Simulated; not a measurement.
# VGaS3: a trial structure relaxed, part 2 of 2

Aim: relax VGaS3 from this start, cubic perovskite type (Pm-3m, No. 221), and see where it ends.

DFT PBE, scalar-relativistic, plane waves, PAW. Earlier steps stand in the parts before.

## 4. Full relaxation

input.yaml

```yaml
crystal:
  lattice:
    - [4.6109740021, 0.0, 0.0]
    - [0.0, 4.6109740021, 0.0]
    - [0.0, 0.0, 4.6109740021]
  atoms:
    - { symbol: V, position: [0.5, 0.5, 0.5] }
    - { symbol: Ga, position: [0.0, 0.0, 0.0] }
    - { symbol: S, position: [0.0, 0.5, 0.5] }
    - { symbol: S, position: [0.5, 0.0, 0.5] }
    - { symbol: S, position: [0.5, 0.5, 0.0] }
basis:
  ecutwfc: 420
kpoints:
  mp_grid: { grid: [8, 8, 8] }
hamiltonian:
  xc: pbe
scf:
  occupations: { method: gaussian, width: 0.1 }
output:
  forces: true
  stress: true
  eigenvalues: true
relax:
  adjacent_minimum: "off"
  f_tol: 0.01
  max_steps: 80
  cell: { stress_tol: 0.05 }
```

On the command line:

```bash
$ dft run input.yaml --threads 1 --pin off --max-ram 2560MiB --backend cpu --events-out ev --progress --plain --runs-dir out
```

Log (excerpt; [...] marks lines left out):

```text
Warning: RAYON_NUM_THREADS=1 ignored (pool sized by the plan → 1); use --threads N
[...]
Pseudopotentials: kind: paw
Pseudopotential: V, paw, valence charge 13, recommended cutoff 420 eV (normal), V.paw
Pseudopotential: Ga, paw, valence charge 13, recommended cutoff 420 eV (normal), Ga.paw
Pseudopotential: S, paw, valence charge 6, recommended cutoff 420 eV (normal), S.paw
Functional definition: PBE
[...]
Crystal: 5 atoms, lattice volume = 98.034 Å³
Basis set: ecut = 420 eV, 1935 PW (Γ), exchange–correlation on 64×64×64 points (8 copies of the dense FFT grid, shifted against one another)
Bands: 27, of which v1, the nominal top of the filled ones, is band 22 counted from 1 (21 counted from 0)
Symmetry: 48 space group operations
Space group: Pm-3m (ITA 221), of the structure as read, at distance tolerance 4.6e-5 Å
k-points: 35 of 512
[...]
--- Stress (GPa, compression-positive) ---
        0.001581       0.000000       0.000000
        0.000000       0.001581      -0.000000
        0.000000      -0.000000       0.001581
  P = ⅓ Tr σ = 0.0016 GPa (0.016 kbar)
--- Band table (eV; the first three rows and the last of 35) ---
[... band rows left out ...]
[...]
--- Relaxed structure (3 steps of the walk, 3 accepted, 1 SCFs on fresh bases) ---
  F+E_penalty+E_count = -9403.01718567 eV   max|allowed force component| = 2.353e-29 eV/Å   (the final SCF, on the basis selected at the relaxed cell)
  cell:  # Å, volume = 98.7755 Å³
    - [4.62256607547148, -1.2538606408771066e-34, 1.7654357823549661e-34]
    - [-1.2538606408771066e-34, 4.62256607547148, 0.0]
    - [1.7654357823549661e-34, 0.0, 4.62256607547148]
  atoms:
    - { symbol: V, position: [0.5, 0.5, 0.5] }
    - { symbol: Ga, position: [-1.957893627077596e-36, -5.710523079796035e-38, 1.5771920886572575e-37] }
    - { symbol: S, position: [4.3508747264059535e-37, 0.5, 0.5] }
    - { symbol: S, position: [0.5, 3.8070153906727077e-38, 0.5] }
    - { symbol: S, position: [0.5, 0.5, -3.263156040356243e-38] }
```

Run time: 22 s. Hardware: 1 thread of Arm Neoverse V1, shared host; peak memory 0.41 GiB.

Step by step:

```csv
step,E - E(step 1) (eV/cell),largest force component (eV/Å),pressure (GPa),volume (Å³)
1,0.0000,0.0000,0.59,98.03
2,-0.0012,0.0000,0.14,98.59
3,-0.0013,0.0000,0.00,98.78
4,-0.0014,0.0000,0.00,98.78
```

Step 1 is the start. Step 4 repeats the geometry before it on a plane-wave basis chosen anew for that cell, so its energy need not be comparable with the rows above.

|  | before | after | change |
| --- | --- | --- | --- |
| a (Å) | 4.611 | 4.623 | +0.3 % |
| b (Å) | 4.611 | 4.623 | +0.3 % |
| c (Å) | 4.611 | 4.623 | +0.3 % |
| volume (Å³/atom) | 19.61 | 19.76 | +0.8 % |
| shortest distance (Å) | 2.305 | 2.311 | +0.3 % |
| space group (0.01 Å) | Pm-3m | Pm-3m | same |

Forces and stress were held to the start's 48 operations: a distortion of lower symmetry was not tested.

## 5. Results

What follows sums up all 2 parts. Changes of volume or cell count from the first structure of part 1.

Formation energies count from the elements, computed with the same settings in runs not shown here.

```
                          quantity                                                                      value
                              cell  a = 4.623 Å, b = 4.623 Å, c = 4.623 Å, α = 90.00°, β = 90.00°, γ = 90.00°
                       space group                                                            Pm-3m (No. 221)
                            volume                                                              19.76 Å³/atom
                   gap on the mesh                                                               none (metal)
formation energy from the elements                                                             -0.279 eV/atom
```

What this shows: The space group stayed Pm-3m, and from the first guess the volume went from 17.75 to 19.76 Å³/atom. With -0.28 eV/atom it lies under the elements, which doesn't yet make it stable against other compounds of them.
